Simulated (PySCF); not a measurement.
# CH5As (AsH2Me): a first try and a second

Wanted: energy and one-electron properties of CH5As (AsH2Me), B1LYP-D4/DZP (ddCOSMO pyridine).

The results are computed with PySCF 2.14.0.

**1. The molecule**

CH5As: 7 atoms, total charge 0, spin state singlet. As SMILES, `[H][As]([H])C`. Geometry: a GFN2-xTB relaxation, a rough one for these elements and not checked as a minimum.

Bond lengths: As1–C4 1.974 Å, As1–H2 1.502 Å, As1–H3 1.502 Å, C4–H5 1.090 Å, C4–H6 1.088 Å, C4–H7 1.090 Å. Angles: As1–C4–H5 109.4°, As1–C4–H6 112.2°, As1–C4–H7 109.4°, H2–As1–C4 94.6°, H3–As1–C4 94.7°, H5–C4–H6 108.9°, H5–C4–H7 107.9°, H6–C4–H7 108.9°, H2–As1–H3 89.1°.

**2. First attempt**

job.py

```python
import numpy
from pyscf import gto, scf, dft, lo, solvent

mol = gto.M(
    atom='''
As     0.888360     1.492449     1.711393
H      3.202935     1.599105     0.072188
H     -0.255510     3.571601     0.153049
C     -0.722083    -1.258690    -0.226030
H      0.202257    -3.043801     0.221759
H     -0.614633    -0.945184    -2.254953
H     -2.701345    -1.415499     0.322614
''',
    verbose=3,
    basis='cc-pvdz-f12',
    spin=0,
    max_memory=1860,
    unit='bohr',
    charge=0,
)

mf = dft.RKS(mol)
mf.xc = 'b1lyp'
mf = mf.ddCOSMO()
mf.with_solvent.eps = 12.978  # pyridine
mf.disp = 'd4'
mf.kernel()

energy = mf.e_tot
print('E = %.10f Eh' % energy)
mf.analyze()
quad = mf.quad_moment()
occ = mf.mo_coeff[:, mf.mo_occ > 0]
iaos = lo.vec_lowdin(lo.iao.iao(mol, occ), mf.get_ovlp())
c = iaos.T @ mf.get_ovlp() @ occ
pop_iao, q_iao = scf.hf.mulliken_pop(lo.iao.reference_mol(mol), (c * mf.mo_occ[mf.mo_occ > 0]) @ c.T, numpy.eye(c.shape[0]), verbose=0)
print('IAO charges', numpy.round(q_iao, 4))
```

On the command line:

```console
$ OMP_NUM_THREADS=1 python job.py
```

Log:

```text
pyscf.lib.exceptions.BasisNotFoundError: cc-pvdz-f12
```

Run time: 1.2 s. Hardware: 1 thread of Intel Xeon Platinum 8375C at 2.90GHz (Ice Lake), shared host; peak memory 0.12 GiB.

**3. What went wrong**

The input was rejected.

The log says `pyscf.lib.exceptions.BasisNotFoundError: cc-pvdz-f12`. The fault: the program or basis doesn't cover what is asked for. 

**4. Try two**

run.py

```python
import numpy
from pyscf import gto, scf, dft, lo, solvent

molecule = gto.Mole()
molecule.atom = '''
As     0.888360     1.492449     1.711393
H      3.202935     1.599105     0.072188
H     -0.255510     3.571601     0.153049
C     -0.722083    -1.258690    -0.226030
H      0.202257    -3.043801     0.221759
H     -0.614633    -0.945184    -2.254953
H     -2.701345    -1.415499     0.322614
'''
molecule.verbose = 3
molecule.basis = 'dzp'
molecule.unit = 'bohr'
molecule.max_memory = 1860
molecule.spin = 0
molecule.build()

mf = dft.RKS(molecule, xc='b1lyp')
mf = mf.ddCOSMO()
mf.with_solvent.eps = 12.978  # pyridine
mf.conv_tol = 1e-08
mf.disp = 'd4'
mf.kernel()

e_tot = mf.e_tot
print('E = %.10f Eh' % e_tot)
dip = mf.dip_moment()
pop, q = mf.mulliken_pop()
quad = mf.quad_moment()
occ = mf.mo_coeff[:, mf.mo_occ > 0]
iaos = lo.vec_lowdin(lo.iao.iao(molecule, occ), mf.get_ovlp())
c = iaos.T @ mf.get_ovlp() @ occ
pop_iao, q_iao = scf.hf.mulliken_pop(lo.iao.reference_mol(molecule), (c * mf.mo_occ[mf.mo_occ > 0]) @ c.T, numpy.eye(c.shape[0]), verbose=0)
print('IAO charges', numpy.round(q_iao, 4))
```

On the command line:

```console
$ OMP_NUM_THREADS=1 python run.py
```

Log:

```text
converged SCF energy = -2276.89231689856
E = -2276.8923168986 Eh
Dipole moment(X, Y, Z, Debye): -0.26534, -0.44034, -0.73449
 ** Mulliken pop  **
pop of  0 As 1s           0.35655
pop of  0 As 2s           0.88882
pop of  0 As 3s           2.00944
pop of  0 As 4s           0.71036
pop of  0 As 5s           1.01359
pop of  0 As 6s           1.00145
pop of  0 As 7s           0.96984
pop of  0 As 8s           0.77355
pop of  0 As 2px          0.81103
pop of  0 As 2py          0.81101
pop of  0 As 2pz          0.81189
pop of  0 As 3px          1.91559
pop of  0 As 3py          1.91559
pop of  0 As 3pz          1.91519
pop of  0 As 4px          0.84214
pop of  0 As 4py          0.84213
pop of  0 As 4pz          0.84220
pop of  0 As 5px          0.42612
pop of  0 As 5py          0.42612
pop of  0 As 5pz          0.42638
pop of  0 As 6px          0.38918
pop of  0 As 6py          0.38870
pop of  0 As 6pz          0.48962
pop of  0 As 7px          0.40289
pop of  0 As 7py          0.36195
pop of  0 As 7pz          0.84389
pop of  0 As 3dxy         1.64146
pop of  0 As 3dyz         1.64303
pop of  0 As 3dz^2        1.64304
pop of  0 As 3dxz         1.64282
pop of  0 As 3dx2-y2      1.64170
pop of  0 As 4dxy         0.35773
pop of  0 As 4dyz         0.35717
pop of  0 As 4dz^2        0.35611
pop of  0 As 4dxz         0.35707
pop of  0 As 4dx2-y2      0.35775
pop of  0 As 4f-3         0.00000
pop of  0 As 4f-2         0.00001
pop of  0 As 4f-1         0.00000
pop of  0 As 4f+0         0.00000
pop of  0 As 4f+1         0.00000
pop of  0 As 4f+2         0.00001
pop of  0 As 4f+3         0.00000
pop of  1 H 1s            0.76718
pop of  1 H 2s            0.32224
pop of  1 H 2px           0.01076
pop of  1 H 2py           0.00248
pop of  1 H 2pz           0.00862
pop of  2 H 1s            0.76703
pop of  2 H 2s            0.32241
pop of  2 H 2px           0.00445
pop of  2 H 2py           0.00922
pop of  2 H 2pz           0.00818
pop of  3 C 1s            0.92676
pop of  3 C 2s            1.05087
pop of  3 C 3s            0.67663
pop of  3 C 4s            0.56755
pop of  3 C 2px           0.85478
pop of  3 C 2py           0.84153
pop of  3 C 2pz           0.85315
pop of  3 C 3px           0.22607
pop of  3 C 3py           0.23890
pop of  3 C 3pz           0.21460
pop of  3 C 3dxy          0.00608
pop of  3 C 3dyz          0.00558
pop of  3 C 3dz^2         0.01027
pop of  3 C 3dxz          0.00395
pop of  3 C 3dx2-y2       0.00754
pop of  4 H 1s            0.72358
pop of  4 H 2s            0.15450
pop of  4 H 2px           0.00664
pop of  4 H 2py           0.01273
pop of  4 H 2pz           0.00486
pop of  5 H 1s            0.72511
pop of  5 H 2s            0.15603
pop of  5 H 2px           0.00433
pop of  5 H 2py           0.00460
pop of  5 H 2pz           0.01541
pop of  6 H 1s            0.72354
pop of  6 H 2s            0.15448
pop of  6 H 2px           0.01475
pop of  6 H 2py           0.00435
pop of  6 H 2pz           0.00513
 ** Mulliken atomic charges  **
charge of    0As =      0.41687
charge of    1H =     -0.11129
charge of    2H =     -0.11130
charge of    3C =     -0.48425
charge of    4H =      0.09768
charge of    5H =      0.09452
charge of    6H =      0.09776
Traceless quadrupole moment (Debye*A):

IAO charges [ 0.2463 -0.0526 -0.0527 -0.5863  0.1492  0.1471  0.149 ]
```

Wall time 14 s (1 thread of Intel Xeon Platinum 8375C at 2.90GHz (Ice Lake), shared host); peak memory 0.41 GiB.

Atomic charges (e):

```
atom  Mulliken     IAO
 As1    +0.417  +0.246
  H2    -0.111  -0.053
  H3    -0.111  -0.053
  C4    -0.484  -0.586
  H5    +0.098  +0.149
  H6    +0.095  +0.147
  H7    +0.098  +0.149
```

**5. Outcome**

At B1LYP-D4/DZP (ddCOSMO pyridine):

```
                  quantity           value
              total energy  -2276.89232 Eh
             dipole moment          0.90 D
               HOMO energy        -7.07 eV
               LUMO energy         0.95 eV
             HOMO–LUMO gap         8.02 eV
         dispersion energy   -15.79 kJ/mol
solvent term in the energy     -3.4 kJ/mol
```

Mulliken charges run from -0.48 on C4 to +0.42 on As1; they depend strongly on the basis.
